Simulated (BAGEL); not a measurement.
# HF/6-311+G(d,p) (density fitting with qzvpp-jkfit) run of BN2H4F (SMILES NB(N)F)

What is the energy change on altering one bond length of BN2H4F at HF/6-311+G** (density fitting with qzvpp-jkfit)? 

Program for the calculation: BAGEL 1.2.2.

### Step 1. The system as given

BN2H4F has 8 atoms, charge 0, and is taken as a singlet. SMILES: `NB(N)F`. The shape is that of a PBE0-D4/def2-TZVP optimisation.

Bond lengths: N1–B2 1.409 Å, B2–N3 1.409 Å, B2–F4 1.350 Å, N1–H5 1.003 Å, N1–H6 1.002 Å, N3–H7 1.002 Å, N3–H8 1.003 Å. Angles: N1–B2–N3 124.8°, N1–B2–F4 117.6°, N3–B2–F4 117.6°, B2–N1–H5 121.2°, B2–N1–H6 124.3°, B2–N3–H7 124.3°, B2–N3–H8 121.2°, H5–N1–H6 114.5°, H7–N3–H8 114.5°.

### Step 2. A single-point energy at HF/6-311+G(d,p) (density fitting with qzvpp-jkfit)

input.json

```json
{ "bagel": [

{
  "title": "molecule",
  "basis": "6-311+gss.json",
  "df_basis": "qzvpp-jkfit",
  "angstrom": true,
  "geometry": [
    { "atom": "N", "xyz": [   -0.498800,    1.126200,   -0.251400 ] },
    { "atom": "B", "xyz": [   -0.102600,   -0.220500,   -0.374700 ] },
    { "atom": "N", "xyz": [    0.632300,   -0.934100,    0.593100 ] },
    { "atom": "F", "xyz": [   -0.452700,   -0.874800,   -1.502100 ] },
    { "atom": "H", "xyz": [   -1.022300,    1.582800,   -0.975200 ] },
    { "atom": "H", "xyz": [   -0.293400,    1.705100,    0.540500 ] },
    { "atom": "H", "xyz": [    0.943100,   -0.548000,    1.464100 ] },
    { "atom": "H", "xyz": [    0.886500,   -1.893900,    0.449900 ] }
  ]
},
{
  "title": "hf"
},
{
  "title": "print",
  "file": "orbitals.molden",
  "orbitals": true
}

]}
```

The basis set 6-311+G** is read from a file made from the Basis Set Exchange's data (not shown).

Run with:

```bash
BAGEL_NUM_THREADS=1 BAGEL input.json > input.out
```

Output:

```text
* using 1 threads per process

  ===============================================================
  ===============================================================

  *** Geometry ***

  { "atom" : "N", "xyz" : [     -0.942595,      2.128210,     -0.475077 ] },
  { "atom" : "B", "xyz" : [     -0.193886,     -0.416685,     -0.708080 ] },
  { "atom" : "N", "xyz" : [      1.194874,     -1.765193,      1.120797 ] },
  { "atom" : "F", "xyz" : [     -0.855479,     -1.653132,     -2.838558 ] },
  { "atom" : "H", "xyz" : [     -1.931867,      2.991059,     -1.842861 ] },
  { "atom" : "H", "xyz" : [     -0.554446,      3.222172,      1.021397 ] },
  { "atom" : "H", "xyz" : [      1.782201,     -1.035570,      2.766748 ] },
  { "atom" : "H", "xyz" : [      1.675242,     -3.578952,      0.850188 ] },

  Number of auxiliary basis functions:      378

  Since a DF basis is specified, we compute 2- and 3-index integrals:
    o Being stored without compression. Storage requirement is 0.038 GB

  Number of basis functions:      112
  Number of electrons      :       32

    * METHOD: MOLECULE                             0.16

  *** RHF ***

  === Nuclear Repulsion ===
   114.9610438144

      * DIIS with orbital gradients will be used.

  === RHF iteration (6-311+gss.json) ===
      0       -235.14572304          0.03532906           0.04
      1       -235.45979427          0.02051180           0.04
      2       -235.58063374          0.00166081           0.04
      3       -235.58203319          0.00057604           0.04
      4       -235.58214130          0.00010619           0.04
      5       -235.58214701          0.00001937           0.04
      6       -235.58214727          0.00000500           0.04
      7       -235.58214729          0.00000150           0.04
      8       -235.58214729          0.00000056           0.04
      9       -235.58214729          0.00000020           0.04
     10       -235.58214729          0.00000008           0.04
     11       -235.58214729          0.00000003           0.04
     12       -235.58214729          0.00000001           0.04
    * SCF iteration converged.

    * Permanent dipole moment:
           (   -0.253827,    -0.474695,    -0.817831) a.u.

    * METHOD: HF                                   0.68

    * METHOD: PRINT                                0.02

  ===============================================================
```

Wall time 1 s (1 thread of Arm Neoverse V2, shared host).

### Step 3. The distorted shape at the same level

hf.json

```json
{ "bagel" : [

{
  "title" : "molecule",
  "basis" : "6-311+gss.json",
  "df_basis" : "qzvpp-jkfit",
  "angstrom" : true,
  "geometry" : [
    { "atom" : "N", "xyz" : [   -0.575056,    1.414126,   -0.208442 ] },
    { "atom" : "B", "xyz" : [   -0.178856,    0.067426,   -0.331742 ] },
    { "atom" : "N", "xyz" : [    0.556044,   -0.646174,    0.636058 ] },
    { "atom" : "F", "xyz" : [   -0.528956,   -0.586874,   -1.459142 ] },
    { "atom" : "H", "xyz" : [   -1.098556,    1.870726,   -0.932242 ] },
    { "atom" : "H", "xyz" : [   -0.369656,    1.993026,    0.583458 ] },
    { "atom" : "H", "xyz" : [    0.866844,   -0.260074,    1.507058 ] },
    { "atom" : "H", "xyz" : [    0.886500,   -1.893900,    0.449900 ] }
  ]
},
{
  "title" : "hf"
},
{
  "title" : "print",
  "file" : "orbitals.molden",
  "orbitals" : true
}

]}
```

The basis set 6-311+G** is read from a file made from the Basis Set Exchange's data (not shown).

Run with:

```bash
BAGEL_NUM_THREADS=1 BAGEL hf.json > hf.out
```

Output:

```text
* using 1 threads per process

  ===============================================================
  ===============================================================

  *** Geometry ***

  { "atom" : "N", "xyz" : [     -1.086698,      2.672311,     -0.393898 ] },
  { "atom" : "B", "xyz" : [     -0.337989,      0.127417,     -0.626902 ] },
  { "atom" : "N", "xyz" : [      1.050771,     -1.221092,      1.201975 ] },
  { "atom" : "F", "xyz" : [     -0.999582,     -1.109031,     -2.757379 ] },
  { "atom" : "H", "xyz" : [     -2.075970,      3.535160,     -1.761682 ] },
  { "atom" : "H", "xyz" : [     -0.698549,      3.766273,      1.102576 ] },
  { "atom" : "H", "xyz" : [      1.638098,     -0.491469,      2.847927 ] },
  { "atom" : "H", "xyz" : [      1.675242,     -3.578952,      0.850188 ] },

  Number of auxiliary basis functions:      378

  Since a DF basis is specified, we compute 2- and 3-index integrals:
    o Being stored without compression. Storage requirement is 0.038 GB

  Number of basis functions:      112
  Number of electrons      :       32

    * METHOD: MOLECULE                             0.15

  *** RHF ***

  === Nuclear Repulsion ===
   113.7402041654

      * DIIS with orbital gradients will be used.

  === RHF iteration (6-311+gss.json) ===
      0       -235.07857962          0.03538990           0.04
      1       -235.38923505          0.02161401           0.04
      2       -235.52768451          0.00177681           0.04
      3       -235.52944754          0.00055181           0.04
      4       -235.52955923          0.00014509           0.04
      5       -235.52957092          0.00003440           0.04
      6       -235.52957192          0.00001138           0.04
      7       -235.52957201          0.00000311           0.04
      8       -235.52957202          0.00000158           0.04
      9       -235.52957202          0.00000045           0.04
     10       -235.52957202          0.00000020           0.04
     11       -235.52957202          0.00000007           0.04
     12       -235.52957202          0.00000002           0.04
     13       -235.52957202          0.00000001           0.04
    * SCF iteration converged.

    * Permanent dipole moment:
           (   -0.275933,    -0.392452,    -0.806197) a.u.

    * METHOD: HF                                   0.71

    * METHOD: PRINT                                0.02

  ===============================================================
```

It took 1 s on 1 thread of Arm Neoverse V2, shared host.

### Step 4. Outcome

At HF/6-311+G** (density fitting with qzvpp-jkfit):

| quantity | value |
| --- | --- |
| first shape: total energy | -235.58215 Eh |
| first shape: dipole moment | 2.49 D |
| first shape: HOMO energy | -10.73 eV |
| first shape: LUMO energy | 1.33 eV |
| first shape: HOMO–LUMO gap | 12.05 eV |
| distorted shape: total energy | -235.52957 Eh |
| distorted shape: dipole moment | 2.38 D |
| distorted shape: HOMO energy | -10.65 eV |
| distorted shape: LUMO energy | 1.30 eV |
| distorted shape: HOMO–LUMO gap | 11.95 eV |
| energy change with the N3–H8 bond stretched from 1.003 to 1.304 Å | 1.431 eV |

What this shows: With the N3–H8 bond stretched from 1.003 to 1.304 Å the energy rises by 1.43 eV (33 kcal/mol). The first shape isn't relaxed at this level, so the change isn't measured from a minimum.
